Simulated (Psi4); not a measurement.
**r2SCAN/cc-pVDZ run of AlNH3OF (SMILES [NH2][Al]([OH])[F])**

What is the energy change on altering one bond length of AlNH3OF at r2SCAN/cc-pVDZ? 

Program for the calculation: Psi4 1.11.

## 1. The structure to begin with

AlNH3OF: 7 atoms, total charge 0, spin state singlet. SMILES: `[NH2][Al]([OH])[F]`. The shape is that of a PBE0-D4/def2-TZVP optimisation. This is one conformer, not always the lowest.

Bond lengths: N1–Al2 1.755 Å, Al2–O3 1.685 Å, Al2–F4 1.644 Å, N1–H5 1.006 Å, N1–H6 1.006 Å, O3–H7 0.954 Å. Angles: N1–Al2–O3 124.9°, N1–Al2–F4 118.1°, O3–Al2–F4 117.0°, Al2–N1–H5 123.7°, Al2–N1–H6 125.7°, Al2–O3–H7 124.9°, H5–N1–H6 110.6°.

## 2. Energy and forces at r2SCAN/cc-pVDZ

The input, calc.inp:

```
memory 2.2 GB

molecule {
  N
  Al 1 1.755022
  O 2 1.685314 1 124.92847
  F 2 1.644151 3 116.99674 1 -179.99075
  H 1 1.006467 2 123.70293 4 -0.02469
  H 1 1.005602 5 110.5708 2 179.98801
  H 3 0.954141 2 124.9467 4 179.92136
  symmetry c1
  no_reorient
  no_com
}

set {
  basis cc-pVDZ
  reference rks
  puream true
  e_convergence 1e-09
  d_convergence 1e-08
  scf_type pk
  dft_radial_points 99
  dft_spherical_points 590
}

e_tot, wfn = gradient('r2scan', return_wfn=True)
oeprop(wfn, 'MULLIKEN_CHARGES', 'QUADRUPOLE', 'WIBERG_LOWDIN_INDICES', title='R2SCAN')
print_variables()
```

Run with:

```bash
$ psi4 -n 1 calc.inp calc.out
```

calc.out:

```text
[...]
  Running in c1 symmetry.
[...]
  Nuclear repulsion =  160.681148246364216
[...]
  Multiplicity = 1
[...]
  Nalpha       = 20
  Nbeta        = 20
[...]
    Number of basis functions: 75
[...]
   @RKS iter   1:  -473.55018069313826   -2.85717e-01   1.55038e-02 DIIS/ADIIS
[...]
   @RKS iter  11:  -474.08321557425495   -6.48015e-12   6.08198e-09 DIIS
[...]
    Orbital Energies [Eh]
    ---------------------
    Doubly Occupied:
       1A    -55.789649     2A    -24.452779     3A    -18.951185
       4A    -14.148965     5A     -4.088010     6A     -2.628718
       7A     -2.625011     8A     -2.623282     9A     -1.092129
      10A     -0.939130    11A     -0.797135    12A     -0.471780
      13A     -0.449118    14A     -0.405032    15A     -0.371399
      16A     -0.348970    17A     -0.337919    18A     -0.297478
      19A     -0.286302    20A     -0.231284
[...]
  @RKS Final Energy:  -474.08321557425495
   => Energetics <=
    Nuclear Repulsion Energy =            160.6811482463642164
    One-Electron Energy =                -977.3736266238436201
    Two-Electron Energy =                 388.4360265487412676
    DFT Exchange-Correlation Energy =     -45.8267637455168497
    Empirical Dispersion Energy =           0.0000000000000000
    VV10 Nonlocal Energy =                  0.0000000000000000
    Total Energy =                       -474.0832155742549503
[...]
  -Total Gradient:
     Atom            X                  Y                   Z
    ------   -----------------  -----------------  -----------------
       1        0.000002318813    -0.000183444377    -0.000664150116
       2       -0.000000800357     0.008398714929     0.014017431691
       3       -0.000001281356     0.007816775229    -0.013537305284
       4       -0.000004395375    -0.023173806705    -0.012379884584
       5        0.000000488711    -0.006114701026     0.005067757991
       6       -0.000000187593     0.005873107770     0.005259520166
       7        0.000003843619     0.007395070631     0.002486309693
[...]
 Multipole Moments:
 ------------------------------------------------------------------------------------
     Multipole            Electronic (a.u.)      Nuclear  (a.u.)        Total (a.u.)
 ------------------------------------------------------------------------------------
 L = 1.  Multiply by 2.5417464519 to convert [e a0] to [Debye]
 Dipole X            :          0.0005991           -0.0015746           -0.0009754
 Dipole Y            :          2.7022122           -3.5287688           -0.8265566
 Dipole Z            :          3.3740435           -4.5059708           -1.1319273
 Magnitude           :                                                    1.4015906
 L = 2.  Multiply by 1.3450342976 to convert [e a0^2] to [Debye ang]
 Quadrupole XX       :        -20.4172806            0.0000071          -20.4172734
 Quadrupole XY       :         -0.0170009            0.0202067            0.0032058
[...]
  Mulliken Charges: (a.u.)
   Center  Symbol    Alpha    Beta     Spin     Total
       1     N     3.66774  3.66774  0.00000 -0.33548
       2    AL     6.10589  6.10589  0.00000  0.78823
       3     O     4.21749  4.21749  0.00000 -0.43498
       4     F     4.69984  4.69984  0.00000 -0.39968
       5     H     0.44405  0.44405  0.00000  0.11191
       6     H     0.44980  0.44980  0.00000  0.10041
       7     H     0.41520  0.41520  0.00000  0.16960
   Total alpha = 20.00000, Total beta = 20.00000, Total charge =  0.00000
  Wiberg Bond Indices using Orthogonal Lowdin Orbitals:
[...]
```

Wall time 72 s (1 thread of AMD EPYC 7R43 (Zen 3), shared host); peak memory 1.2 GiB.

## 3. The distorted shape: a single-point energy at r2SCAN/cc-pVDZ

The input, job.inp:

```
memory 2200 mb

molecule molecule1 {
  0 1
  N     -0.230108     1.284432    -0.529210
  Al     0.206392    -0.272368     0.153390
  O      1.708092    -0.646568     0.820590
  F     -1.265600    -1.822100     0.146500
  H     -1.133508     1.487832    -0.923510
  H      0.369292     2.089932    -0.585110
  H      2.444892    -0.043368     0.881090
  symmetry c1
  no_reorient
  no_com
}

set basis cc-pVDZ
set puream true
set e_convergence 1e-09
set d_convergence 1e-08
set scf_type pk
set dft_radial_points 99
set dft_spherical_points 590

result, w = energy("r2scan", return_wfn=True)
```

Run with:

```bash
$ psi4 -n 1 job.inp job.out
```

job.out:

```text
[...]
  Running in c1 symmetry.
[...]
  Nuclear repulsion =  148.353462166895383
[...]
  Multiplicity = 1
[...]
  Nalpha       = 20
  Nbeta        = 20
[...]
    Number of basis functions: 75
[...]
   @RKS iter   1:  -473.48501058604074   -3.79129e-01   1.55526e-02 ADIIS/DIIS
[...]
   @RKS iter  12:  -474.02868616021266   -2.84217e-13   1.65065e-09 DIIS
[...]
    Orbital Energies [Eh]
    ---------------------
    Doubly Occupied:
       1A    -55.834179     2A    -24.399988     3A    -18.968668
       4A    -14.167814     5A     -4.123123     6A     -2.664166
       7A     -2.659563     8A     -2.658691     9A     -0.995071
      10A     -0.955912    11A     -0.814208    12A     -0.486977
      13A     -0.464371    14A     -0.411027    15A     -0.313442
      16A     -0.305479    17A     -0.304790    18A     -0.262123
      19A     -0.259747    20A     -0.247010
[...]
  @RKS Final Energy:  -474.02868616021266
   => Energetics <=
    Nuclear Repulsion Energy =            148.3534621668953832
    One-Electron Energy =                -952.7527973243277302
    Two-Electron Energy =                 376.0922863635819340
    DFT Exchange-Correlation Energy =     -45.7216373663622235
    Empirical Dispersion Energy =           0.0000000000000000
    VV10 Nonlocal Energy =                  0.0000000000000000
    Total Energy =                       -474.0286861602126578
[...]
 Multipole Moments:
 ------------------------------------------------------------------------------------
     Multipole            Electronic (a.u.)      Nuclear  (a.u.)        Total (a.u.)
 ------------------------------------------------------------------------------------
 L = 1.  Multiply by 2.5417464519 to convert [e a0] to [Debye]
 Dipole X            :         -8.5963272            9.5003184            0.9039913
 Dipole Y            :         25.5828500          -23.7856199            1.7972301
 Dipole Z            :        -10.7611500           10.4790794           -0.2820706
 Magnitude           :                                                    2.0314527
[...]
```

Wall time 61 s (1 thread of AMD EPYC 7R43 (Zen 3), shared host); peak memory 1.2 GiB.

## 4. What came out

Level: r2SCAN/cc-pVDZ.

| quantity | value |
| --- | --- |
| first shape: total energy | -474.08322 Eh |
| first shape: dipole moment | 3.56 D |
| first shape: HOMO energy | -6.29 eV |
| first shape: LUMO energy | -0.44 eV |
| first shape: HOMO–LUMO gap | 5.85 eV |
| first shape: largest force on an atom | 1.351 eV/Å |
| distorted shape: total energy | -474.02869 Eh |
| distorted shape: dipole moment | 5.16 D |
| distorted shape: HOMO energy | -6.72 eV |
| distorted shape: LUMO energy | -1.57 eV |
| distorted shape: HOMO–LUMO gap | 5.15 eV |
| energy change with the Al2–F4 bond stretched from 1.644 to 2.137 Å | 1.484 eV |

In words: With the Al2–F4 bond stretched from 1.644 to 2.137 Å the energy rises by 1.48 eV (34 kcal/mol). The first shape isn't relaxed at this level, so the change isn't measured from a minimum. The largest force (first shape) is 1.35 eV/Å: the shape isn't a stationary point for this species at this level.
